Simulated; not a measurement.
# MoWSe2S2: the cost of one run

Code: an electronic-structure code. PAW datasets, plane waves, zero pressure. Values at 0 K without nuclear motion; spin polarisation is off, and the phase may be a hypothetical one.

## 1. The system as given

In-plane lattice: a = 3.639 Å, b = 3.639 Å, γ = 120.0°; thickness between the outer nuclei 10.18 Å. Near Mo stand 6 Se at 2.75 Å; near Se stand 3 Mo at 2.75 Å and 1 S at 3.07 Å; near Se stand 3 Mo at 2.75 Å; near W stand 6 S at 2.75 Å; near S stand 3 W at 2.75 Å.

Coordinates:

```
Mo Se W S
1.0
     3.63852    0.00000    0.00000
    -1.81926    3.15105    0.00000
     0.00000    0.00000   28.00000
Mo Se W S
1 2 1 2
Direct
  0.33333 0.66667 0.38174
  0.66667 0.33333 0.44518
  0.66667 0.33333 0.31830
  0.00000 0.00000 0.61826
  0.66667 0.33333 0.68170
  0.66667 0.33333 0.55482
```
Periodic in the plane only; c spans the vacuum.

## 2. Relaxation with PBE-D3(BJ)

input.yaml

```yaml
crystal:
  lattice:
    - [3.638522695, 0.0, 0.0]
    - [-1.8192613475, 3.1510530861, 0.0]
    - [0.0, 0.0, 28.0]
  atoms:
    - { symbol: Mo, position: [0.3333333333, 0.6666666667, 0.3817397618] }
    - { symbol: Se, position: [0.6666666667, 0.3333333333, 0.4451785714] }
    - { symbol: Se, position: [0.6666666667, 0.3333333333, 0.3183009521] }
    - { symbol: W, position: [0.0, 0.0, 0.6182602382] }
    - { symbol: S, position: [0.6666666667, 0.3333333333, 0.6816990479] }
    - { symbol: S, position: [0.6666666667, 0.3333333333, 0.5548214286] }
  periodic: [true, true, false]
kpoints:
  mp_grid: { grid: [12, 12, 1] }
hamiltonian:
  xc: pbe
  dispersion: d3bj
scf:
  occupations: { method: fermi_dirac, width: 0.02 }
relax:
  f_tol: 0.005
  cell: {}
output:
  write_density: true
  write_potential: true
  elf: true
  volumetric_format: npy
```

On the command line:

```
dft run input.yaml --threads 4 --pin off --max-ram 5529MiB --backend cpu --events-out ev --progress --plain --runs-dir out
```

**Question.** How long does this run take on 4 threads of Arm Neoverse V2, shared host, and how much memory does it need?

About 99 s, with a peak of 1.1 GiB.
